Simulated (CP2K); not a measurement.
# CH4GeS (SMILES S=[CH][GeH3]): GFN2-xTB, part 2 of 2

CP2K 2026.2.

**3. The distorted shape at the same level**

molecule.xyz reads:

```xyz
7

S      0.110169    -2.288787     0.474367
C     -0.564931    -0.941487    -0.082433
Ge     0.363169     0.781213    -0.232433
H     -1.610431    -0.965087    -0.404333
H      0.334100     1.187100    -1.556200
H     -0.391631     1.823113     0.611767
H      1.801369     0.606613     0.260867
```

run.inp reads:

```
&FORCE_EVAL
    METHOD QUICKSTEP
    &DFT
        &QS
            METHOD XTB
            EPS_DEFAULT 1.0E-10
            &XTB
                GFN_TYPE TBLITE
                &TBLITE
                    METHOD GFN2
                &END TBLITE
                CHECK_ATOMIC_CHARGES F
            &END XTB
        &END QS
        &POISSON
            PERIODIC NONE
            POISSON_SOLVER ANALYTIC
        &END POISSON
        &SCF
            SCF_GUESS ATOMIC
            EPS_SCF 1.0E-07
            MAX_SCF 150
            ADDED_MOS 4
            &DIAGONALIZATION
                ALGORITHM STANDARD
            &END DIAGONALIZATION
            &MIXING
                METHOD DIRECT_P_MIXING
                ALPHA 0.4
            &END MIXING
            &SMEAR ON
                METHOD FERMI_DIRAC
                ELECTRONIC_TEMPERATURE [K] 300
            &END SMEAR
        &END SCF
        &PRINT
            &MOMENTS
                PERIODIC F
                REFERENCE COM
                MAX_MOMENT 1
            &END MOMENTS
            &MO ON
                ENERGIES T
                OCCUPATION_NUMBERS T
                NDIGITS 6
                &EACH
                    QS_SCF 0
                &END EACH
                ADD_LAST NUMERIC
            &END MO
            &HIRSHFELD OFF
            &END HIRSHFELD
        &END PRINT
    &END DFT
    &SUBSYS
        &CELL
            ABC 11.4 12.1 10.2
            PERIODIC NONE
        &END CELL
        &TOPOLOGY
            COORD_FILE_NAME molecule.xyz
            COORD_FILE_FORMAT XYZ
            &CENTER_COORDINATES
            &END CENTER_COORDINATES
        &END TOPOLOGY
    &END SUBSYS
    &PRINT
        &FORCES ON
        &END FORCES
    &END PRINT
&END FORCE_EVAL

&GLOBAL
    PROJECT_NAME run
    RUN_TYPE ENERGY_FORCE
    PRINT_LEVEL MEDIUM
&END GLOBAL
```

Launch:

```console
$ OMP_NUM_THREADS=1 cp2k.psmp -i run.inp -o run.out
```

What it wrote:

```text
CP2K| version string:                                       CP2K version 2026.2
 CP2K| Input file name                                                   run.inp

 GLOBAL| Basis set file name                                           BASIS_SET
 GLOBAL| Potential file name                                           POTENTIAL
 GLOBAL| Coordinate file name                                       molecule.xyz
 GLOBAL| Method name                                                        CP2K
 GLOBAL| Project name                                                        run
 GLOBAL| Run type                                                   ENERGY_FORCE
 GLOBAL| FFT library                                                       FFTW3
 GLOBAL| Diagonalization library                                       ScaLAPACK
 GLOBAL| Global print level                                               MEDIUM
 GLOBAL| Total number of message passing processes                             1
 GLOBAL| Number of threads for this process                                    1
 GLOBAL| CPU model name                                                  UNKNOWN

 CELL| Volume [angstrom^3]:                                          1406.988000
 CELL| Vector a [angstrom]:      11.400     0.000     0.000   |a| =    11.400000
 CELL| Vector b [angstrom]:       0.000    12.100     0.000   |b| =    12.100000
 CELL| Vector c [angstrom]:       0.000     0.000    10.200   |c| =    10.200000
 CELL| Angle (b,c), alpha [degree]:                                    90.000000
 CELL| Angle (a,c), beta  [degree]:                                    90.000000
 CELL| Angle (a,b), gamma [degree]:                                    90.000000
 CELL| Numerically orthorhombic:                                             YES
 CELL| Periodicity                                                          NONE

 GENERATE|  Preliminary Number of Bonds generated:                             0
 GENERATE|  Achieved consistency in connectivity generation.

                  #####   #####        #     #   #     #       #
                 #     # #     #      #    ##### #     #   # #####  ####
                 #     # #           #       #   ###   #       #   #    #
                 #     #  #####     #        #   #  #  #   #   #   ######
                 #   # #       #   #         #   #   # #   #   #   #
                 #    #  #     #  #          #   #  #  # # #   #    #   #
                  #### #  #####  #           #   ###   ##  #   #     ###

                                   GFN2-xTB
                                 Version 0.0

 xTB| Parameter file                                             xTB1_parameters
 xTB| Basis expansion STO-NG                                                   6
 xTB| Basis expansion STO-NG for Hydrogen                                      4
 xTB| Repulsive pair potential accuracy                               0.1000E-09
 xTB| Repulsive enhancement factor                                      0.000000
 xTB| Halogen interaction potential                                            T
 xTB| Halogen interaction potential cutoff radius                         20.000
 xTB| Nonbonded interactions                                                   F
 xTB| vdW potential type:                                              DFTD3(BJ)
 xTB| D3 Dispersion: Parameter                                         dftd3.dat
 xTB| Huckel constants ks kp kd                        1.850     2.250     2.000
 xTB| Huckel constants ksp k2sh                                  2.080     2.850
 xTB| Mataga-Nishimoto exponent                                            2.000
 xTB| Repulsion potential exponent                                         1.500
 xTB| Coordination number scaling kcn(s) kcn(p) kc     0.006    -0.003    -0.005
 xTB| Electronegativity scaling                                           -0.007
 xTB| Halogen potential scaling kxr kx2                          1.300     0.440
 xTB| SCC mixer:                                                       AUTO
 xTB| tblite accuracy:                                                 1.000E+00
 xTB| tblite SCC mixer damping:                                            0.400
 xTB| tblite SCC mixer iterations:                                           250
 xTB| tblite SCC mixer memory:                                               250
 xTB| tblite SCC mixer solver:                                         GVD
 xTB| tblite SCC mixer omega0:                                         1.000E-02
 xTB| tblite SCC mixer min weight:                                     1.000E+00
 xTB| tblite SCC mixer max weight:                                     1.000E+05
 xTB| tblite SCC mixer weight factor:                                  1.000E-02

 ATOMIC KIND INFORMATION

  1. Atomic kind: S                                     Number of atoms:       1

     Orbital Basis Set                                                 S _STO-4G

       Number of orbital shell sets:                                           3
       Number of orbital shells:                                               3
       Number of primitive Cartesian functions:                               11
       Number of Cartesian basis functions:                                   10
       Number of spherical basis functions:                                    9
       Norm type:                                                              3

     AE Potential information for                                         Sulfur
       Gaussian exponent of the core charge distribution:               1.922338
       Electronic configuration (s p d ...):                       2   4   0   0

[... 107 lines left out ...]
 Extrapolation method: initial_guess

 Number of electrons:                                                         18
 Number of occupied orbitals:                                                  9
 Number of molecular orbitals:                                                26

 Number of orbital functions:                                                 26
 Number of independent orbital functions:                                     26

 SCF WAVEFUNCTION OPTIMIZATION

  Step     Update method      Time    Convergence         Total energy    Change
  ------------------------------------------------------------------------------
     1 TBLite/Diag 0.40E+00    0.0     0.76220331        -9.0448160148 -9.04E+00
     2 TBLite/Diag 0.40E+00    0.0     1.10001779        -9.0447693324  4.67E-05
     3 TBLite/Diag 0.40E+00    0.0     0.46610798        -9.2798796445 -2.35E-01
     4 TBLite/Diag 0.40E+00    0.0     0.04201422        -9.2817537079 -1.87E-03
     5 TBLite/Diag 0.40E+00    0.0     0.02015244        -9.2823897557 -6.36E-04
     6 TBLite/Diag 0.40E+00    0.0     0.00416043        -9.2823950497 -5.29E-06
     7 TBLite/Diag 0.40E+00    0.0     0.00214565        -9.2824046641 -9.61E-06
     8 TBLite/Diag 0.40E+00    0.0     0.00053454        -9.2824051889 -5.25E-07
     9 TBLite/Diag 0.40E+00    0.0     0.00037227        -9.2824052521 -6.33E-08
    10 TBLite/Diag 0.40E+00    0.0     0.00007176        -9.2824052553 -3.14E-09
    11 TBLite/Diag 0.40E+00    0.0     0.00001541        -9.2824052556 -3.57E-10
    12 TBLite/Diag 0.40E+00    0.0     0.00000533        -9.2824052556 -1.81E-11
    13 TBLite/Diag 0.40E+00    0.0     0.00000154        -9.2824052556 -2.30E-12
    14 TBLite/Diag 0.40E+00    0.0     0.00000015        -9.2824052556 -1.78E-15
    15 TBLite/Diag 0.40E+00    0.0     0.00000012        -9.2824052556 -1.60E-14
    16 TBLite/Diag 0.40E+00    0.0     0.00000002        -9.2824052556  0.00E+00

  *** SCF run converged in    16 steps ***

  Core Hamiltonian energy:                                     -9.36794350933598
  Repulsive potential energy:                                   0.08066630681064
  Electrostatic energy:                                         0.00861625328083
  Self-consistent dispersion energy:                           -0.00374549889787
  Non-self consistent dispersion energy:                        0.00000119256835
  Correction for halogen bonding:                               0.00000000000000
  Electronic entropic energy:                                  -0.00000000005736
  Fermi energy:                                                -0.34199692011860

  Total energy:                                                -9.28240525563139
  Total energy (extrapolated to T->0):                         -9.28240525560272

 MULLIKEN POPULATION ANALYSIS

  # Atom   Element   Kind        Atomic population                    Net charge
       1     S          1                 6.168099                     -0.168099
       2     C          2                 3.993426                      0.006574
       3     Ge         3                 3.915325                      0.084675
       4     H          4                 0.951570                      0.048430
       5     H          4                 0.973626                      0.026374
       6     H          4                 1.006023                     -0.006023
       7     H          4                 0.991930                      0.008070
 # Total charge                          18.000000                      0.000000

 TB_DIPOLE| Dipole type                                             non-periodic
 TB_DIPOLE| Ref. Point [Bohr]      10.95509095      11.47723827      10.47111872
 TB_DIPOLE| Moment [a.u.]          -0.08270705       0.79970700      -0.30645299
 TB_DIPOLE| Moment [Debye]         -0.21022033       2.03265225      -0.77892573
 TB_DIPOLE| Derivative [a.u.]       0.00000000       0.00000000       0.00000000

 MO| EIGENVALUES AND OCCUPATION NUMBERS
 MO|
 MO|  Index      Eigenvalue [a.u.]        Eigenvalue [eV]             Occupation
 MO|      1              -0.719643             -19.582474               2.000000
 MO|      2              -0.650993             -17.714418               2.000000
 MO|      3              -0.582560             -15.852266               2.000000
[... 22 lines of this table left out ...]
 MO|     26               1.180275              32.116904               0.000000
 MO| Sum:                                                              18.000000
 MO| E(Fermi):           -0.341997 a.u.         -9.306209 eV

 ENERGY| Total FORCE_EVAL ( QS ) energy [hartree]             -9.282405255631394

 FORCES| Atomic forces [hartree/bohr]
 FORCES|   Atom     x               y               z               |f|
 FORCES|      1  1.76848958E-03 -6.06766177E-03  1.92237670E-03   6.60602807E-03
 FORCES|      2 -3.92759551E-03  9.66849953E-03 -2.69958394E-03   1.07793155E-02
 FORCES|      3  5.46376071E-03 -1.10197615E-02  5.57295898E-02   5.70707894E-02
[... 4 lines of this table left out ...]
 FORCES| Sum     4.68375339E-17  9.75781955E-17  3.07913417E-17
 FORCES| Total atomic force                                       1.12531620E-16

 MEMORY| Estimated peak process memory [MiB]                                 140

 -------------------------------------------------------------------------------
 ----                             MULTIGRID INFO                            ----
 -------------------------------------------------------------------------------
 total grid count     :          1122              cutoff [a.u.]            1.00

 -------------------------------------------------------------------------------
 -                                                                             -
 -                                T I M I N G                                  -
 -                                                                             -
 -------------------------------------------------------------------------------
 SUBROUTINE                       CALLS  ASD         SELF TIME        TOTAL TIME
                                MAXIMUM       AVERAGE  MAXIMUM  AVERAGE  MAXIMUM
 CP2K                                 1  1.0    0.004    0.004    0.052    0.052
 qs_forces                            1  2.0    0.000    0.000    0.041    0.041
 qs_energies                          1  3.0    0.000    0.000    0.038    0.038
 scf_env_do_scf                       1  4.0    0.000    0.000    0.033    0.033
 scf_env_do_scf_inner_loop           16  5.0    0.004    0.004    0.033    0.033
 qs_scf_new_mos                      16  6.0    0.000    0.000    0.022    0.022
 cp_dbcsr_plus_fm_fm_t               18  7.9    0.000    0.000    0.013    0.013
 calculate_dm_sparse                 17  7.0    0.000    0.000    0.013    0.013
 dbcsr_multiply_generic              18  8.9    0.001    0.001    0.010    0.010
 rebuild_ks_matrix                   17  6.8    0.000    0.000    0.006    0.006
 build_tblite_ks_matrix              17  7.8    0.005    0.005    0.006    0.006
 qs_ks_update_qs_env                 16  6.0    0.000    0.000    0.005    0.005
 make_m2s                            36  9.9    0.000    0.000    0.005    0.005
 copy_dbcsr_to_fm                    33  7.4    0.000    0.000    0.005    0.005
 qs_init_subsys                       1  2.0    0.001    0.001    0.005    0.005
 -------------------------------------------------------------------------------

 -------------------------------------------------------------------------------
```

Wall time 0.4 s (1 thread of Arm Neoverse N1, shared host); peak memory 0.14 GiB.

**4. Summary of results**

The summary covers parts 1 to 2.

Level: GFN2-xTB.

```
                                                          quantity        value
                                         first shape: total energy  -9.28640 Eh
            first shape: dipole moment (from atomic charges alone)       2.05 D
                                          first shape: HOMO energy     -9.88 eV
                                          first shape: LUMO energy     -8.80 eV
                                        first shape: HOMO–LUMO gap      1.08 eV
                             first shape: largest force on an atom   0.580 eV/Å
                                     distorted shape: total energy  -9.28241 Eh
        distorted shape: dipole moment (from atomic charges alone)       2.19 D
                                      distorted shape: HOMO energy     -9.85 eV
                                      distorted shape: LUMO energy     -8.76 eV
                                    distorted shape: HOMO–LUMO gap      1.09 eV
                         distorted shape: largest force on an atom   2.935 eV/Å
energy change with the Ge3–H5 bond shortened from 1.539 to 1.385 Å     0.109 eV
```

What this shows: With the Ge3–H5 bond shortened from 1.539 to 1.385 Å the energy rises by 0.11 eV (10.5 kJ/mol). The first shape isn't relaxed at this level, so the change isn't measured from a minimum. The largest force (first shape) is 0.58 eV/Å: the shape isn't a stationary point for this species at this level. The dipole (first shape) comes from point charges on the atoms alone, without atomic dipoles, so it is partial. The dipole (distorted shape) comes from point charges on the atoms alone, without atomic dipoles, so it is partial.
